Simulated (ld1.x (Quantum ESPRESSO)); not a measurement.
**Caesium: generating and testing an ultrasoft potential**

Do these settings give a usable potential? It is generated, then checked for transferability, scattering, ghosts and hardness.

Program: ld1.x (Quantum ESPRESSO) 7.5. Reference atom: PBE, scalar-relativistic, spherical and spin-unpolarised. All values are calculated.

## Step 1: The design

Typed settings, in words:

* element: caesium (Cs, Z = 55)
* type: ultrasoft
* frozen core: [Kr] 4d10
* valence charge: 9
* reference configuration: 5s2 5p6 5d0 6s0 6p1
* partial waves: 5s (bound): rcut 2.95, rcutus 3.25 bohr; 6s (bound, empty): rcut 2.95, rcutus 3.25 bohr; 5p (bound): rcut 2.75, rcutus 3.05 bohr; 6p (bound): rcut 2.75, rcutus 3.05 bohr; 5d (bound, empty): rcut 4.30, rcutus 4.70 bohr; 5d channel at 4.1 Ry: rcut 4.30, rcutus 4.70 bohr; 4f channel at -0.15 Ry: rcut 3.95, rcutus 4.45 bohr; 4f channel at 2.25 Ry: rcut 3.95, rcutus 4.45 bohr
* local potential: all-electron potential smoothed inside 2.35 bohr (lloc = -1)
* core correction: a·sin(br)/r model core inside 1.65 bohr
* augmentation charge: PSQ, inside the norm-conserving radii

The outer shells as boxes (Hund's rule for the drawing; the calculation is spin-unpolarised):

```
[Kr] core
4d [↑↓][↑↓][↑↓][↑↓][↑↓]
5s [↑↓]
5p [↑↓][↑↓][↑↓]
5d [  ][  ][  ][  ][  ]
6s [  ]
6p [↑ ][  ][  ]
```

## Step 2: Generating the potential

Contents of Cs.in:

```
 &input
   title='Cs', zed=55., rel=1, dft='PBE', iswitch=3,
   config='[Xe] 4f-2 5d0 6s0 6p1',
   nld=4, rlderiv=5.10, eminld=-4.0, emaxld=5.0, deld=0.02
 /
 &inputp
   pseudotype=3, tm=.true., lloc=-1, rcloc=2.35,
   nlcc=.true., rcore=1.65,
   which_augfun='PSQ', rmatch_augfun_nc=.true.,
   file_pseudopw='Cs.UPF', file_wfcaegen='ae.wfc', file_wfcncgen='nc.wfc', file_beta='beta', file_chi='chi', file_wfcusgen='us.wfc'
 /
8
5S  1  0   2.00   0.00  2.95  3.25  0.0
6S  2  0   0.00   0.00  2.95  3.25  0.0
5P  2  1   6.00   0.00  2.75  3.05  0.0
6P  3  1   1.00   0.00  2.75  3.05  0.0
5D  3  2   0.00   0.00  4.30  4.70  0.0
5D  3  2   0.00   4.10  4.30  4.70  0.0
4F  4  3  -2.00  -0.15  3.95  4.45  0.0
4F  4  3  -2.00   2.25  3.95  4.45  0.0
 &test
   configts(1)='5s2 5p6 5d0 6s0 6p1'
 /
```

Run with:

```
$ ld1.x < Cs.in > Cs.out
```

Output in Cs.out (without the banner and most projector matrices):

```text
     Program LD1 v.7.5
     --------------------------- All-electron run ----------------------------

     Cs
     scalar relativistic calculation

     atomic number is 55.00
     dft =PBE   lsd =0 sic =0 latt =0  beta=0.20 tr2=1.0E-14
     Exchange-correlation= PBE
                           (   1   4   3   4   0   0   0)
     mesh =1251 r(mesh) = 101.25750 a.u. xmin = -7.00 dx = 0.01250
     1 Ry =  13.60569312 eV, c = 137.03599908

     n l     nl                  e(Ry)          e(Ha)          e(eV)
     1 0     1S 1( 2.00)     -2631.3567     -1315.6783    -35801.4316
     2 0     2S 1( 2.00)      -412.8328      -206.4164     -5616.8765
     2 1     2P 1( 6.00)      -370.3273      -185.1637     -5038.5598
     3 0     3S 1( 2.00)       -85.9000       -42.9500     -1168.7287
     3 1     3P 1( 6.00)       -72.2233       -36.1117      -982.6483
     4 0     4S 1( 2.00)       -16.2848        -8.1424      -221.5664
     4 1     4P 1( 6.00)       -11.9130        -5.9565      -162.0843
     3 2     3D 1(10.00)       -52.1552       -26.0776      -709.6072
     5 0     5S 1( 2.00)        -2.0575        -1.0287       -27.9931
     5 1     5P 1( 6.00)        -1.0839        -0.5419       -14.7470
     4 2     4D 1(10.00)        -5.5506        -2.7753       -75.5201
     5 2     5D 1( 0.00)        -0.0814        -0.0407        -1.1070
     6 0     6S 1( 0.00)        -0.1984        -0.0992        -2.6995
     6 1     6P 1( 1.00)        -0.0952        -0.0476        -1.2955

     final scf error:  3.5E-15 reached in  24 iterations

     Etot =  -15573.766826 Ry,   -7786.883413 Ha, -211891.892202 eV

     Ekin =   16409.232064 Ry,    8204.616032 Ha,  223258.975844 eV
     Encl =  -37682.897909 Ry,  -18841.448955 Ha, -512701.944938 eV
     Eh   =    6083.827462 Ry,    3041.913731 Ha,   82774.689465 eV
     Exc  =    -383.928443 Ry,    -191.964221 Ha,   -5223.612573 eV

     normalization and overlap integrals

     s(1S/1S) =  1.000000  <r> =   0.0261  <r2> =    0.0009  r(max) =   0.0169
     s(2S/2S) =  1.000000  <r> =   0.1121  <r2> =    0.0148  r(max) =   0.0947
     s(2P/2P) =  1.000000  <r> =   0.0982  <r2> =    0.0118  r(max) =   0.0765
     s(3S/3S) =  1.000000  <r> =   0.2990  <r2> =    0.1022  r(max) =   0.2739
     s(3P/3P) =  1.000000  <r> =   0.2970  <r2> =    0.1023  r(max) =   0.2672
     s(4S/4S) =  1.000000  <r> =   0.6947  <r2> =    0.5447  r(max) =   0.6409
     s(4P/4P) =  1.000000  <r> =   0.7394  <r2> =    0.6221  r(max) =   0.6738
     s(3D/3D) =  1.000000  <r> =   0.2736  <r2> =    0.0884  r(max) =   0.2215
     s(5S/5S) =  1.000000  <r> =   1.7396  <r2> =    3.4109  r(max) =   1.5375
     s(5P/5P) =  1.000000  <r> =   2.0771  <r2> =    4.9192  r(max) =   1.7863
     s(4D/4D) =  1.000000  <r> =   0.8366  <r2> =    0.8151  r(max) =   0.7172
     s(5D/5D) =  1.000000  <r> =   5.2488  <r2> =   35.2405  r(max) =   3.0577
     s(6S/6S) =  1.000000  <r> =   5.5986  <r2> =   35.8041  r(max) =   4.5616
     s(6P/6P) =  1.000000  <r> =   7.7589  <r2> =   67.9350  r(max) =   6.8051

     ------------------------ End of All-electron run ------------------------

     --------------------- Generating US pseudopotential ---------------------

      Generating local potential from pseudized AE potential:
      Matching radius rcloc =   2.3500

      Local pseudo, rcloc= 2.323 Estimated cut-off energy=     4.61 Ry

      Computing core charge for nlcc:

       r > 1.66 : true rho core
       r < 1.66 : rho core = a sin(br)/r    a=   1.78  b=   1.69

      Integrated core pseudo-charge :   2.08
      Wfc-us  5S rcutus= 3.214  Estimated cut-off energy=     5.51 Ry
      Wfc-us  6S rcutus= 3.214  Estimated cut-off energy=    11.25 Ry
      Wfc-us  5P rcutus= 3.058  Estimated cut-off energy=     8.99 Ry
      Wfc-us  6P rcutus= 3.058  Estimated cut-off energy=    16.15 Ry
      Wfc-us  5D rcutus= 4.677  Estimated cut-off energy=     5.17 Ry
      Wfc-us  5D rcutus= 4.677  Estimated cut-off energy=     5.91 Ry
      Wfc-us  4F rcutus= 4.449  Estimated cut-off energy=     7.00 Ry
      Wfc-us  4F rcutus= 4.449  Estimated cut-off energy=    13.19 Ry

      Problem with multipole  5  2:  7  3 l3=  5     -0.0000155
      Problem with multipole  5  2:  8  3 l3=  3      0.0000163
      Problem with multipole  5  2:  8  3 l3=  5      0.0002505
      Problem with multipole  6  2:  7  3 l3=  5      0.0001467
      Problem with multipole  6  2:  8  3 l3=  3      0.0000770
      Problem with multipole  6  2:  8  3 l3=  5      0.0011893
      Problem with multipole  7  3:  7  3 l3=  6     -0.0000936
      Problem with multipole  7  3:  8  3 l3=  4      0.0000478
      Problem with multipole  7  3:  8  3 l3=  6      0.0007347
      Problem with multipole  8  3:  8  3 l3=  4      0.0000298
      Problem with multipole  8  3:  8  3 l3=  6      0.0004595

     Q pseudized with Bessel functions
     Expected ecutrho=      66.8108 due to l1=  1   l2=  3

     ------------------- End of pseudopotential generation -------------------

     [... the all-electron block is printed once more ...]


     Computing logarithmic derivative in   5.07302
     Computing logarithmic derivative in   5.07302
     Computing the partial wave expansion
     R is outside the sphere for l=    0 j= 0.00
     R is outside the sphere for l=    0 j= 0.00
     R is outside the sphere for l=    1 j= 0.00
     R is outside the sphere for l=    1 j= 0.00
     R is outside the sphere for l=    2 j= 0.00
     R is outside the sphere for l=    2 j= 0.00
     R is outside the sphere for l=    3 j= 0.00
     R is outside the sphere for l=    3 j= 0.00

     ---------------------- Testing the pseudopotential ----------------------

     Cs
     scalar relativistic calculation

     atomic number is 55.00   valence charge is  9.00
     dft =PBE   lsd =0 sic =0 latt =0  beta=0.20 tr2=1.0E-14
     mesh =1251 r(mesh) = 101.25750 xmin = -7.00 dx = 0.01250

     n l     nl             e AE (Ry)        e PS (Ry)    De AE-PS (Ry)
     1 0     5S   1( 2.00)       -2.05745       -2.05745       -0.00000
     2 1     5P   1( 6.00)       -1.08389       -1.08388       -0.00000
     3 2     5D   1( 0.00)       -0.08136       -0.08136       -0.00000
     2 0     6S   1( 0.00)       -0.19841       -0.19841       -0.00000
     3 1     6P   1( 1.00)       -0.09521       -0.09521       -0.00000

     eps = 6.7E-15  iter =  4

     Etot =  -15573.766826 Ry,   -7786.883413 Ha, -211891.892202 eV
     Etotps =   -42.990706 Ry,     -21.495353 Ha,    -584.918358 eV

     Ekin =      10.072365 Ry,       5.036182 Ha,     137.041501 eV
     Encl =     -82.109213 Ry,     -41.054606 Ha,   -1117.152752 eV
     Ehrt =      32.000411 Ry,      16.000205 Ha,     435.387768 eV
     Ecxc =      -8.832542 Ry,      -4.416271 Ha,    -120.172862 eV
     (Ecc =      -1.696921 Ry,      -0.848461 Ha,     -23.087788 eV)
     Epseu=       5.878274 Ry,       2.939137 Ha,      79.977987 eV

     ---------------------- End of pseudopotential test ----------------------
```

Run time: 1.9 s. Hardware: 1 thread of Neoverse-V1, shared host. (Generation and the later configuration tests together.)

Partial waves on a coarse radial grid (AE all-electron, PS pseudo):

| r (bohr) | 5s AE | 5s PS |
| --- | --- | --- |
| 0.235 | 0.3066 | 0.2286 |
| 0.470 | -0.3998 | 0.4387 |
| 0.705 | -0.2800 | 0.6142 |
| 0.940 | 0.2764 | 0.7430 |
| 1.175 | 0.6896 | 0.8183 |
| 1.410 | 0.8695 | 0.8397 |
| 1.645 | 0.8817 | 0.8120 |
| 1.880 | 0.8014 | 0.7451 |
| 2.115 | 0.6825 | 0.6517 |
| 2.350 | 0.5572 | 0.5456 |
| 2.585 | 0.4419 | 0.4396 |
| 2.820 | 0.3433 | 0.3434 |
| 3.055 | 0.2627 | 0.2627 |
| 3.290 | 0.1988 | 0.1988 |
| 3.525 | 0.1493 | 0.1493 |
| 3.760 | 0.1114 | 0.1114 |
| 3.995 | 0.0827 | 0.0827 |
| 4.230 | 0.0610 | 0.0610 |
| 4.465 | 0.0449 | 0.0449 |
| 4.700 | 0.0329 | 0.0329 |
| 4.935 | 0.0240 | 0.0240 |
| 5.170 | 0.0175 | 0.0175 |
| 5.405 | 0.0128 | 0.0128 |
| 5.640 | 0.0094 | 0.0094 |
| 5.875 | 0.0068 | 0.0068 |
| 6.110 | 0.0050 | 0.0050 |

## Step 3: Configuration tests

Contents of Cs.test.in:

```
 &input
   title='Cs', zed=55., rel=1, dft='PBE', iswitch=2,
   config='[Xe] 4f-2 5d0 6s0 6p1'
 /
 &test
   file_pseudo='Cs.UPF', nconf=8,
   configts(1)='5s2 5p6 5d0 6s0 6p1',
   configts(2)='5s2 5p6 5d0 6s1 6p0',
   configts(3)='5s2 5p6 5d0 6s0 6p0',
   configts(4)='5s2 5p6 5d0 6s0.5 6p0',
   configts(5)='5s2 5p5 5d0 6s1 6p0',
   configts(6)='5s1 5p6 5d0 6s1 6p0',
   configts(7)='5s2 5p6 5d1 6s0 6p0',
   configts(8)='5s2 5p6 5d0.5 6s0.5 6p0'
 /
```

Run with:

```
$ ld1.x < Cs.test.in > Cs.test.out
```

Cs.test.out, the pseudopotential blocks, each with the warnings that came before it:

```text
     ---------------------- Testing the pseudopotential ----------------------

     Cs
     scalar relativistic calculation

     atomic number is 55.00   valence charge is  9.00
     dft =PBE   lsd =0 sic =0 latt =0  beta=0.20 tr2=1.0E-14
     mesh =1251 r(mesh) = 101.25750 xmin = -7.00 dx = 0.01250

     n l     nl             e AE (Ry)        e PS (Ry)    De AE-PS (Ry)
     1 0     5S   1( 2.00)       -2.05745       -2.05745       -0.00000
     2 1     5P   1( 6.00)       -1.08389       -1.08388       -0.00000
     3 2     5D   1( 0.00)       -0.08136       -0.08136       -0.00000
     2 0     6S   1( 0.00)       -0.19841       -0.19841       -0.00000
     3 1     6P   1( 1.00)       -0.09521       -0.09521       -0.00000

     eps = 6.7E-15  iter =  4

     Etot =  -15573.766826 Ry,   -7786.883413 Ha, -211891.892202 eV
     Etotps =   -42.990706 Ry,     -21.495353 Ha,    -584.918358 eV

     Ekin =      10.072365 Ry,       5.036182 Ha,     137.041501 eV
     Encl =     -82.109213 Ry,     -41.054606 Ha,   -1117.152752 eV
     Ehrt =      32.000411 Ry,      16.000205 Ha,     435.387768 eV
     Ecxc =      -8.832542 Ry,      -4.416271 Ha,    -120.172862 eV
     (Ecc =      -1.696921 Ry,      -0.848461 Ha,     -23.087788 eV)
     Epseu=       5.878274 Ry,       2.939137 Ha,      79.977987 eV

     ---------------------- End of pseudopotential test ----------------------

     Warning: n=3, l=2 expected 0 nodes, found 1
     ---------------------- Testing the pseudopotential ----------------------

     Cs
     [...]
     n l     nl             e AE (Ry)        e PS (Ry)    De AE-PS (Ry)
     1 0     5S   1( 2.00)       -1.96474       -1.95853       -0.00621  !
     2 1     5P   1( 6.00)       -0.99354       -0.99306       -0.00048
     3 2     5D   1( 0.00)       -0.02820       -0.02820        0.00000
     2 0     6S   1( 1.00)       -0.15333       -0.15261       -0.00072
     3 1     6P   1( 0.00)       -0.05427       -0.05522        0.00095

     eps = 9.4E-15  iter = 13

     Etot =  -15573.867606 Ry,   -7786.933803 Ha, -211893.263388 eV
     Etotps =   -43.090513 Ry,     -21.545257 Ha,    -586.276302 eV
     dEtot_ae =      -0.100780 Ry
     dEtot_ps =      -0.099807 Ry,   Delta E=      -0.000973 Ry

     [...]
     ---------------------- End of pseudopotential test ----------------------

     ---------------------- Testing the pseudopotential ----------------------

     Cs
     [...]
     n l     nl             e AE (Ry)        e PS (Ry)    De AE-PS (Ry)
     1 0     5S   1( 2.00)       -2.34740       -2.34640       -0.00100
     2 1     5P   1( 6.00)       -1.37222       -1.37192       -0.00030
     3 2     5D   1( 0.00)       -0.32319       -0.31765       -0.00554  !
     2 0     6S   1( 0.00)       -0.41445       -0.41412       -0.00032
     3 1     6P   1( 0.00)       -0.25144       -0.25151        0.00007

     eps = 1.8E-15  iter =  9

     Etot =  -15573.583621 Ry,   -7786.791811 Ha, -211889.399574 eV
     Etotps =   -42.807472 Ry,     -21.403736 Ha,    -582.425334 eV
     dEtot_ae =       0.183205 Ry
     dEtot_ps =       0.183234 Ry,   Delta E=      -0.000029 Ry

     [...]
     ---------------------- End of pseudopotential test ----------------------

     ---------------------- Testing the pseudopotential ----------------------

     Cs
     [...]
     n l     nl             e AE (Ry)        e PS (Ry)    De AE-PS (Ry)
     1 0     5S   1( 2.00)       -2.14318       -2.13799       -0.00519  !
     2 1     5P   1( 6.00)       -1.17062       -1.16958       -0.00104
     3 2     5D   1( 0.00)       -0.16437       -0.16409       -0.00028
     2 0     6S   1( 0.50)       -0.28179       -0.28061       -0.00118
     3 1     6P   1( 0.00)       -0.15685       -0.15743        0.00059

     eps = 8.7E-15  iter =  7

     Etot =  -15573.759516 Ry,   -7786.879758 Ha, -211891.792741 eV
     Etotps =   -42.982913 Ry,     -21.491457 Ha,    -584.812324 eV
     dEtot_ae =       0.007310 Ry
     dEtot_ps =       0.007793 Ry,   Delta E=      -0.000483 Ry

     [...]
     ---------------------- End of pseudopotential test ----------------------

     ---------------------- Testing the pseudopotential ----------------------

     Cs
     [...]
     n l     nl             e AE (Ry)        e PS (Ry)    De AE-PS (Ry)
     1 0     5S   1( 2.00)       -2.66063       -2.64165       -0.01898  !
     2 1     5P   1( 5.00)       -1.64993       -1.64056       -0.00937  !
     3 2     5D   1( 0.00)       -0.49502       -0.40250       -0.09252  !
     2 0     6S   1( 1.00)       -0.54009       -0.53868       -0.00141
     3 1     6P   1( 0.00)       -0.35818       -0.35870        0.00052

     eps = 4.3E-15  iter = 18

     Etot =  -15572.554573 Ry,   -7786.277286 Ha, -211875.398656 eV
     Etotps =   -41.781450 Ry,     -20.890725 Ha,    -568.465594 eV
     dEtot_ae =       1.212253 Ry
     dEtot_ps =       1.209256 Ry,   Delta E=       0.002997 Ry

     [...]
     ---------------------- End of pseudopotential test ----------------------
```

3 tests gave no usable energy difference (5s1 5p6 5d0 6s1 6p0; 5s2 5p6 5d1 6s0 6p0; 5s2 5p6 5d0.5 6s0.5 6p0); the test run stopped with "negative rho".

The tests as a table, with energies relative to 5s2 5p6 5d0 6s0 6p1. A star marks tests that logged a warning.

| valence configuration | charge | ΔE all-electron (eV) | error AE − PS (meV) |
| --- | --- | --- | --- |
| 5s2 5p6 5d0 6s1 6p0 * | 0 | -1.371 | -13 |
| 5s2 5p6 5d0 6s0 6p0 | +1 | 2.493 | -0.4 |
| 5s2 5p6 5d0 6s0.5 6p0 | +0.5 | 0.099 | -6.6 |
| 5s2 5p5 5d0 6s1 6p0 | +1 | 16.494 | +41 |

## Step 4: Scattering by logarithmic derivatives

Taken from the files of the generation run. The phase is arctan(r·u′/u) with u = r·R, unwrapped, with energies in Ry. A pole is an energy at which the radial function vanishes at the test radius. The pseudo phase is shifted by a multiple of π to meet the all-electron one at the reference energy. Levels narrower than the energy grid can be missing from the poles. Left out: p, where the overlap operator is not positive , so their phases aren't trusted. The last column is the largest difference on the grid between −1 and +1 Ry.

```tsv
channel	radius (bohr)	reference (Ry)	poles AE	poles PS	window around the reference with phases within 0.05 rad (Ry)	largest difference near zero (rad)
s	5.07	-0.20	-2.05, 0.32, 2.68	-2.05, 0.32, 2.67	below 3.9	0.000
d	5.07	-0.08	0.12, 1.75, 4.46	-0.54, 0.37, 4.42	-0.1 to 0.0	2.951
f	5.07	-0.15	0.54, 1.42, 3.33	0.58, 1.50, 3.65	below 0.3	0.726
```

Phases (rad) along the scan:

| E (Ry) | d AE | d PS | f AE | f PS |
| --- | --- | --- | --- | --- |
| -4.00 | 1.472 | 4.613 | 1.475 | 1.475 |
| -3.52 | 1.465 | 4.606 | 1.469 | 1.469 |
| -3.04 | 1.457 | 4.597 | 1.462 | 1.462 |
| -2.56 | 1.447 | 4.585 | 1.453 | 1.453 |
| -2.08 | 1.433 | 4.567 | 1.442 | 1.442 |
| -1.60 | 1.413 | 4.537 | 1.426 | 1.426 |
| -1.12 | 1.381 | 4.462 | 1.403 | 1.403 |
| -0.64 | 1.309 | 1.863 | 1.363 | 1.363 |
| -0.16 | 0.657 | 0.802 | 1.271 | 1.271 |
| 0.32 | -1.759 | -1.554 | 0.355 | 0.394 |
| 0.80 | -3.140 | -1.654 | -2.791 | -2.065 |
| 1.28 | -4.565 | -1.720 | -4.652 | -4.598 |
| 1.76 | -4.715 | -1.819 | -4.838 | -4.819 |
| 2.24 | -4.814 | -2.118 | -5.939 | -5.939 |
| 2.72 | -5.062 | -3.881 | -7.710 | -7.689 |
| 3.20 | -7.438 | -4.487 | -7.833 | -7.806 |
| 3.68 | -7.749 | -4.618 | -7.905 | -7.857 |
| 4.16 | -7.824 | -4.683 | -8.017 | -7.895 |
| 4.64 | -7.870 | -4.739 | -9.492 | -7.935 |

## Step 5: Plane-wave convergence, by spherical Bessel functions

A separate test, outside the generator: the pseudo-atom's Hamiltonian at the reference potential is diagonalised in spherical Bessel functions j_l(qr) that vanish at 20 bohr, with q² up to the cutoff.

No cutoffs are read. The overlap operator is not positive in p (lowest eigenvalue -0.029), so the test is not defined there. Ghost test: ghost state, bound below the all-electron valence or empty levels of the same l: d at -8.6 eV (p not tested).

## Step 6: Summary of results

```
                                                quantity                                                value
                                                 cutoffs                                       not determined
                                            bound ghosts                                        d at -8.63 eV
                            largest test error (AE − PS)  +41 meV, for 5s2 5p5 5d0 6s1 6p0 (3 tests unsolved)
largest phase difference near zero energy, channels read                                            2.951 rad
         lowest eigenvalue of the overlap (Bessel basis)                                           -0.029 (p)
               density cutoff estimated by the generator                                                67 Ry
```

It has a bound ghost (d), a state that the atom doesn't have, and that rules the file out. The overlap operator is not positive definite in p, so a plane-wave run would break down once the basis is large enough. By total energies transferability is fair where solved: the largest error is 41 meV on 16.5 eV, for 5s2 5p5 5d0 6s1 6p0. The test run broke off, so later configurations gave nothing; the verdict rests on few tests. No cutoffs are read. Of the channels read, d scatters worst near zero energy, by up to 2.95 rad. A step near π is an extra or missing state, not a misfit of shape. The pseudo curves have a pole with no partner nearby in the atom's: d at -0.54 Ry. All of this concerns the isolated atom, not yet a solid.
